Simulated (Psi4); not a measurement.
# GaSiH7O (SMILES [SiH3][OH+][GaH3-]) at revPBE/6-31G(d) (spherical functions)

Aim: the energy change on altering one bond length of GaSiH7O at revPBE/6-31G* (spherical functions), from 2 runs. 

Program for the calculation: Psi4 1.11.

7 further runs of the same task are left out: 5 that didn't finish, 2 set aside as unsound or not needed. Runs told in other sessions of the task aren't counted.

## (1) The system as given

GaSiH7O: 10 atoms, total charge 0, spin state singlet. As SMILES, `[SiH3][OH+][GaH3-]`. The coordinates come from a PBE0-D4/def2-TZVP relaxation.

Bond lengths: Si1–O2 1.685 Å, O2–Ga3 2.176 Å, Si1–H4 1.485 Å, Si1–H5 1.480 Å, Si1–H6 1.475 Å, O2–H7 0.960 Å, Ga3–H8 1.571 Å, Ga3–H9 1.583 Å, Ga3–H10 1.578 Å. Some angles: Si1–O2–Ga3 118.1°, Si1–O2–H7 117.7°, Ga3–O2–H7 112.1°, O2–Si1–H4 106.7°, O2–Si1–H5 110.5°, O2–Si1–H6 105.9°, O2–Ga3–H8 100.1°, O2–Ga3–H9 92.2°, O2–Ga3–H10 95.6°, H4–Si1–H5 110.0°.

## (2) Energy and gradient at revPBE/6-31G(d) (spherical functions)

calc.inp

```
memory 2200 MB

molecule {
  Si
  O 1 1.685497
  Ga 2 2.176108 1 118.05296
  H 1 1.484657 2 106.72622 3 -179.80058
  H 1 1.479904 4 109.95331 2 119.88182
  H 1 1.474754 5 111.98742 4 -124.69543
  H 2 0.960275 1 117.65245 6 159.7671
  H 3 1.57141 2 100.05588 7 -100.06767
  H 3 1.582853 8 118.89619 2 98.21709
  H 3 1.578095 8 119.62106 9 159.35152
  symmetry c1
  no_reorient
  no_com
}

set {
  puream true
  e_convergence 1e-09
  d_convergence 1e-08
  scf_type pk
  dft_radial_points 99
  dft_spherical_points 590
}

gradient('revpbe/6-31G*')
print_variables()
```

Run with:

```bash
$ psi4 calc.inp calc.out -n 1
```

calc.out, cut to the lines that bear on the results:

```text
[...]
  Running in c1 symmetry.
[...]
  Nuclear repulsion =  256.165784262817851
[...]
  Multiplicity = 1
[...]
  Nalpha       = 30
  Nbeta        = 30
[...]
    Number of basis functions: 78
[...]
   @RKS iter   1: -2290.97099984127681   -1.21520e+00   3.98093e-02 DIIS/ADIIS
[...]
   @RKS iter  13: -2293.23967313613230   -5.00222e-12   5.47655e-09 DIIS
[...]
    Orbital Energies [Eh]
    ---------------------
    Doubly Occupied:
       1A   -370.921183     2A    -65.465986     3A    -45.329450
       4A    -40.168745     5A    -40.165817     6A    -40.165696
       7A    -18.839097     8A     -5.261050     9A     -5.101671
      10A     -3.588924    11A     -3.580110    12A     -3.579737
      13A     -3.509599    14A     -3.505666    15A     -3.505168
      16A     -0.973453    17A     -0.701799    18A     -0.697307
      19A     -0.696774    20A     -0.693883    21A     -0.693728
      22A     -0.554656    23A     -0.469438    24A     -0.418163
      25A     -0.367875    26A     -0.343963    27A     -0.321512
      28A     -0.298604    29A     -0.240943    30A     -0.236232
[...]
  @RKS Final Energy: -2293.23967313613230
   => Energetics <=
    Nuclear Repulsion Energy =            256.1657842628178514
    One-Electron Energy =               -3702.5806340407220887
    Two-Electron Energy =                1260.0517788837455555
    DFT Exchange-Correlation Energy =    -106.8766022419735577
    Empirical Dispersion Energy =           0.0000000000000000
    VV10 Nonlocal Energy =                  0.0000000000000000
    Total Energy =                      -2293.2396731361322963
[...]
 Multipole Moments:
 ------------------------------------------------------------------------------------
     Multipole            Electronic (a.u.)      Nuclear  (a.u.)        Total (a.u.)
 ------------------------------------------------------------------------------------
 L = 1.  Multiply by 2.5417464519 to convert [e a0] to [Debye]
 Dipole X            :          0.2132579           -0.5210795           -0.3078216
 Dipole Y            :         -6.1969530            7.4401517            1.2431988
 Dipole Z            :          8.5403735           -9.2804123           -0.7400389
 Magnitude           :                                                    1.4791737
[...]
  -Total Gradient:
     Atom            X                  Y                   Z
    ------   -----------------  -----------------  -----------------
       1        0.001172620826     0.000744724783     0.014170373976
       2       -0.011029112563     0.005348849218    -0.011660084220
       3        0.000239839676     0.003180831703    -0.001219947543
       4       -0.000110745667    -0.005563751240     0.002406809475
       5        0.004530463692     0.002204193452     0.003719758027
       6       -0.004521652823     0.002056102250     0.002155667890
       7        0.009593767643    -0.010291987445    -0.007496045072
       8       -0.004281377000    -0.000259807205    -0.002649546935
       9        0.000158783000     0.003122676374     0.003163651245
      10        0.004265910620    -0.000544230232    -0.002602629936
[...]
```

It took 16 s on 1 thread of AMD EPYC 9R45 (Zen 5), shared host; peak memory 1.3 GiB.

## (3) The distorted shape, same level

gah7osi.xyz

```xyz
10
GaH7OSi
Si    -0.816792    -0.386419    -1.669154
O     -1.104292    -1.300219    -0.282354
Ga     0.550008    -1.617519     1.095346
H     -2.099192    -0.326519    -2.414854
H      0.223908    -1.025819    -2.504754
H     -0.069600     2.013200    -0.814500
H     -1.655992    -2.081319    -0.369754
H     -0.025492    -0.919919     2.380446
H      1.553508    -0.813019     0.172746
H      0.538208    -3.192119     0.991046
```

run.py

```python
import numpy as np
from ase.calculators.psi4 import Psi4
from ase.io import read

mol = read('gah7osi.xyz')
calc = Psi4(atoms=mol, method='revpbe', basis='6-31G*', memory='2200MB', num_threads=1, charge=0, multiplicity=1, label='gah7osi')
calc.psi4.set_options({'puream': True, 'e_convergence': 1e-09, 'd_convergence': 1e-08, 'scf_type': 'pk', 'dft_radial_points': 99, 'dft_spherical_points': 590})
mol.calc = calc

forces = mol.get_forces()
print(f'energy: {mol.get_potential_energy():.6f} eV')
print('forces / eV A^-1')
print(np.round(forces, 5))
```

Run with:

```bash
$ python run.py
```

gah7osi.dat, cut to the lines that bear on the results:

```text
[...]
  Running in c1 symmetry.
[...]
  Nuclear repulsion =  252.604080951678867
[...]
  Multiplicity = 1
[...]
  Nalpha       = 30
  Nbeta        = 30
[...]
    Number of basis functions: 78
[...]
   @RKS iter   1: -2290.81108164152283   -1.19759e+00   3.98991e-02 ADIIS/DIIS
[...]
   @RKS iter  16: -2293.12462428739309    2.72848e-12   3.22964e-09 DIIS
[...]
  @RKS Final Energy: -2293.12462428739309
   => Energetics <=
    Nuclear Repulsion Energy =            252.6040809516788670
    One-Electron Energy =               -3694.8327161305523987
    Two-Electron Energy =                1255.8278438032391477
    DFT Exchange-Correlation Energy =    -106.7238329117591320
    Empirical Dispersion Energy =           0.0000000000000000
    VV10 Nonlocal Energy =                  0.0000000000000000
    Total Energy =                      -2293.1246242873930896
[...]
 Multipole Moments:
 ------------------------------------------------------------------------------------
     Multipole            Electronic (a.u.)      Nuclear  (a.u.)        Total (a.u.)
 ------------------------------------------------------------------------------------
 L = 1.  Multiply by 2.5417464519 to convert [e a0] to [Debye]
 Dipole X            :          3.9695642           -5.0593368           -1.0897726
 Dipole Y            :         -5.1660653            4.6774899           -0.4885753
 Dipole Z            :          8.4118478           -9.6131253           -1.2012776
 Magnitude           :                                                    1.6939238
[...]
  -Total Gradient:
     Atom            X                  Y                   Z
    ------   -----------------  -----------------  -----------------
       1       -0.014459525666    -0.044993357529    -0.005509816457
       2       -0.003658562292    -0.007808925096    -0.011772916290
       3       -0.005350399476    -0.000059820988    -0.003658029666
       4        0.005423731955    -0.003638978345     0.002308725805
       5       -0.006808498414    -0.001183403360     0.002945925822
       6        0.013865533170     0.041937353169     0.016018052774
       7        0.011581173560     0.013926483923     0.000957723090
       8        0.001895327488    -0.001863789919    -0.003845967301
       9       -0.002952787663    -0.001523997858     0.002060547590
      10        0.000450584978     0.005212376126     0.000474548695
[...]
```

On the terminal:

```text
energy: -62399.099353 eV
forces / eV A^-1
[[ 0.74354  2.31365  0.28333]
 [ 0.18813  0.40155  0.60539]
 [ 0.27513  0.00308  0.1881 ]
 [-0.2789   0.18712 -0.11872]
 [ 0.35011  0.06085 -0.15149]
 [-0.71299 -2.15651 -0.82368]
 [-0.59553 -0.71613 -0.04925]
 [-0.09746  0.09584  0.19777]
 [ 0.15184  0.07837 -0.10596]
 [-0.02317 -0.26803 -0.0244 ]]
```

It took 17 s on 1 thread of AMD EPYC 9R45 (Zen 5), shared host; peak memory 1.3 GiB.

## (4) Summary of results

At revPBE/6-31G* (spherical functions):

| quantity | value |
| --- | --- |
| first shape: total energy | -2293.23967 Eh |
| first shape: dipole moment | 3.76 D |
| first shape: HOMO energy | -6.43 eV |
| first shape: LUMO energy | -1.44 eV |
| first shape: HOMO–LUMO gap | 4.99 eV |
| first shape: largest force on an atom | 0.870 eV/Å |
| distorted shape: total energy | -2293.12462 Eh |
| distorted shape: dipole moment | 4.31 D |
| distorted shape: HOMO energy | -6.38 eV |
| distorted shape: LUMO energy | -3.71 eV |
| distorted shape: HOMO–LUMO gap | 2.67 eV |
| distorted shape: largest force on an atom | 2.447 eV/Å |
| energy change with the Si1–H6 bond stretched from 1.475 to 2.655 Å | 3.131 eV |

What this shows: With the Si1–H6 bond stretched from 1.475 to 2.655 Å the energy rises by 3.13 eV (72 kcal/mol). The first shape isn't relaxed at this level, so the change isn't measured from a minimum. A restricted reference can't describe the breaking bond well at this length. The largest force (first shape) is 0.87 eV/Å: the shape isn't a stationary point for this species at this level.
